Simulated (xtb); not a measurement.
# doublet CH7FN2Si+: GFN2-xTB

What is the solvation energy at fixed shape (GBSA, dmso) of doublet CH7FN2Si+ at GFN2-xTB? 

The calculation is run with xtb 6.7.1.

5 further runs of the same task are left out: 1 that didn't finish, 4 set aside as unsound or not needed.

## Step 1: The structure to begin with

The species is CH7FN2Si+ (12 atoms), meant as a doublet with charge +1. As SMILES of the parent species, `CN[SiH](N)F`. The coordinates come from a PBE0-D4/def2-TZVP relaxation. This is one conformer, not always the lowest. That shape belongs to the parent species and isn't relaxed for this state.

Bond lengths: C1–N2 1.447 Å, N2–Si3 1.692 Å, Si3–N4 1.700 Å, Si3–F5 1.605 Å, C1–H6 1.094 Å, C1–H7 1.092 Å, C1–H8 1.096 Å, N2–H9 1.008 Å, Si3–H10 1.483 Å, N4–H11 1.006 Å, N4–H12 1.005 Å. Some angles: C1–N2–Si3 125.9°, N2–Si3–N4 108.0°, N2–Si3–F5 116.4°, N4–Si3–F5 103.5°, C1–N2–H9 114.3°, Si3–N2–H9 118.0°, N2–C1–H6 111.4°, N2–C1–H7 109.5°, N2–C1–H8 112.9°, N2–Si3–H10 106.1°.

## Step 2: Energy and gradient at GFN2-xTB

.CHRG reads:

```
1
```

.UHF reads:

```
1
```

mol.xyz reads:

```xyz
12

C     -1.430400     1.177200     0.532100
N     -0.091000     0.691400     0.282100
Si     0.310200    -0.719100    -0.562400
N      1.879200    -1.180900    -0.098300
F      0.415400    -0.589200    -2.158800
H     -1.539700     1.534700     1.560600
H     -2.144700     0.362300     0.394500
H     -1.722800     1.987900    -0.144800
H      0.632600     1.378300     0.426400
H     -0.815000    -1.661300    -0.348100
H      2.459600    -1.721600    -0.717100
H      2.123500    -1.315000     0.867800
```

The run is started by

```sh
$ xtb mol.xyz --gfn 2 --grad --json --cma > xtb.out
```

Log:

```text
* xtb version 6.7.1
[...]
          :  # basis functions                  33          :
[...]
          :  # electrons                        31          :
[...]
          :  Hamiltonian                  GFN2-xTB          :
[...]
          :  net charge                          1          :
          :  unpaired electrons                  1          :
[...]
   *** convergence criteria satisfied after 20 iterations ***
[...]
         ::                     SUMMARY                     ::
         :::::::::::::::::::::::::::::::::::::::::::::::::::::
         :: total energy             -17.617361617079 Eh    ::
         :: gradient norm              0.078730834296 Eh/a0 ::
         :: HOMO-LUMO gap              7.242944221706 eV    ::
         ::.................................................::
         :: SCC energy               -17.795435797820 Eh    ::
         :: -> isotropic ES            0.119863438866 Eh    ::
         :: -> anisotropic ES         -0.006182794030 Eh    ::
         :: -> anisotropic XC          0.006490997105 Eh    ::
         :: -> dispersion             -0.005290249143 Eh    ::
         :: repulsion energy           0.178074180741 Eh    ::
         :: add. restraining           0.000000000000 Eh    ::
         :: total charge               1.000000000000 e     ::
         :::::::::::::::::::::::::::::::::::::::::::::::::::::
[...]
        16        1.2556           -0.6105663             -16.6144 (HOMO)
        17                         -0.3443930              -9.3714 (LUMO)
[...]
     #   Z          covCN         q      C6AA      α(0)
     1   6 C        3.710    -0.071    22.008     6.704
     2   7 N        2.589    -0.173    24.760     7.390
     3  14 Si       3.291     0.600   118.533    22.168
     4   7 N        2.542    -0.296    27.665     7.811
     5   9 F        0.705    -0.207    11.322     3.973
     6   1 H        0.924     0.152     1.377     1.835
     7   1 H        0.924     0.107     1.721     2.052
     8   1 H        0.924     0.159     1.335     1.807
     9   1 H        0.861     0.227     0.979     1.550
    10   1 H        0.912     0.037     2.492     2.469
    11   1 H        0.861     0.240     0.922     1.504
    12   1 H        0.861     0.226     0.983     1.553
[...]
     #   Z sym  total        # sym  WBO       # sym  WBO       # sym  WBO
 ---------------------------------------------------------------------------
     1   6 C    3.891 --     2 N    1.137     7 H    0.977     6 H    0.893
                             8 H    0.873
     2   7 N    3.224 --     1 C    1.137     3 Si   0.944     9 H    0.930
     3  14 Si   4.028 --     5 F    1.140     4 N    1.120     2 N    0.944
                            10 H    0.801
     4   7 N    3.186 --     3 Si   1.120    12 H    0.939    11 H    0.930
     5   9 F    1.261 --     3 Si   1.140
     6   1 H    0.943 --     1 C    0.893
     7   1 H    0.988 --     1 C    0.977
     8   1 H    0.926 --     1 C    0.873
     9   1 H    0.947 --     2 N    0.930
    10   1 H    0.928 --     3 Si   0.801
    11   1 H    0.942 --     4 N    0.930
[...]
molecular dipole:
                 x           y           z       tot (Debye)
 q only:        0.202       0.535      -0.046
   full:        0.049       0.678      -0.231       1.824
molecular quadrupole (traceless):
[...]
          | TOTAL ENERGY              -17.617361617079 Eh   |
          | GRADIENT NORM               0.078730834296 Eh/α |
          | HOMO-LUMO GAP               7.242944221706 eV   |
           -------------------------------------------------
[...]
```

Standard error:

```text
normal termination of xtb
```

Run time: 0.029 s. Hardware: 1 thread of Intel Xeon 6975P-C (Granite Rapids), shared host.

## Step 3: Energy and forces at GFN2-xTB (GBSA dmso)

.CHRG is that of step 2.

.UHF is that of step 2.

input.xyz reads:

```xyz
12

C     -1.43040000     1.17720000     0.53210000
N     -0.09100000     0.69140000     0.28210000
Si     0.31020000    -0.71910000    -0.56240000
N      1.87920000    -1.18090000    -0.09830000
F      0.41540000    -0.58920000    -2.15880000
H     -1.53970000     1.53470000     1.56060000
H     -2.14470000     0.36230000     0.39450000
H     -1.72280000     1.98790000    -0.14480000
H      0.63260000     1.37830000     0.42640000
H     -0.81500000    -1.66130000    -0.34810000
H      2.45960000    -1.72160000    -0.71710000
H      2.12350000    -1.31500000     0.86780000
```

The run is started by

```sh
$ xtb input.xyz --gfn2 --gbsa dmso --grad --json --cma --parallel 1 | tee input.out
```

Log, shortened:

```text
* xtb version 6.7.1
[...]
      * Solvation model:               GBSA
        Solvent                        dmso
[...]
        Solvent mass                       7.8130E+01 g/mol
[...]
          :  # basis functions                  33          :
[...]
          :  # electrons                        31          :
[...]
          :  Hamiltonian                  GFN2-xTB          :
[...]
          :  net charge                          1          :
          :  unpaired electrons                  1          :
[...]
   *** convergence criteria satisfied after 20 iterations ***
[...]
         ::                     SUMMARY                     ::
         :::::::::::::::::::::::::::::::::::::::::::::::::::::
         :: total energy             -17.704121545917 Eh    ::
         :: total w/o Gsasa/hb       -17.686960866407 Eh    ::
         :: gradient norm              0.075750925014 Eh/a0 ::
         :: HOMO-LUMO gap              7.145842776873 eV    ::
         ::.................................................::
         :: SCC energy               -17.882195726658 Eh    ::
         :: -> isotropic ES            0.124263642335 Eh    ::
         :: -> anisotropic ES         -0.007722371136 Eh    ::
         :: -> anisotropic XC          0.006868843278 Eh    ::
         :: -> dispersion             -0.005253463465 Eh    ::
         :: -> Gsolv                  -0.089948524559 Eh    ::
         ::    -> Gelec               -0.072787845049 Eh    ::
         ::    -> Gsasa               -0.007888910465 Eh    ::
         ::    -> Ghb                 -0.014433507190 Eh    ::
         ::    -> Gshift               0.005161738145 Eh    ::
[...]
        16        1.1925           -0.4569341             -12.4338 (HOMO)
        17                         -0.1943292              -5.2880 (LUMO)
[...]
molecular dipole:
                 x           y           z       tot (Debye)
 q only:       -0.090       0.794      -0.206
   full:       -0.172       0.797      -0.351       2.257
molecular quadrupole (traceless):
[...]
          | TOTAL ENERGY              -17.704121545917 Eh   |
          | GRADIENT NORM               0.075750925014 Eh/α |
          | HOMO-LUMO GAP               7.145842776873 eV   |
           -------------------------------------------------
[...]
```

Standard error:

```text
normal termination of xtb
```

It took 0.029 s on 1 thread of Intel Xeon 6975P-C (Granite Rapids), shared host.

## Step 4: Results

Level: GFN2-xTB.

| quantity | value |
| --- | --- |
| gas phase: total energy | -17.61736 Eh |
| gas phase: HOMO energy (partly filled) | -16.61 eV |
| gas phase: LUMO energy | -9.37 eV |
| gas phase: dispersion energy | -13.89 kJ/mol |
| gas phase: largest force on an atom | 2.658 eV/Å |
| gas phase: mean polarisability (D4 model) | 60.8 bohr³ |
| GBSA, dmso: total energy | -17.70412 Eh |
| GBSA, dmso: HOMO energy (partly filled) | -12.43 eV |
| GBSA, dmso: LUMO energy | -5.29 eV |
| GBSA, dmso: dispersion energy | -13.79 kJ/mol |
| GBSA, dmso: solvent term in the energy | -236.2 kJ/mol |
| GBSA, dmso: largest force on an atom | 2.531 eV/Å |
| GBSA, dmso: mean polarisability (D4 model) | 60.7 bohr³ |
| energy change from gas to solvent at fixed shape | -2.361 eV |

The solvent model (GBSA, dmso) lowers the energy by 2.36 eV (−228 kJ/mol) at the same shape. Mulliken charges (GBSA, dmso) run from -0.35 on N4 to +0.57 on Si3.
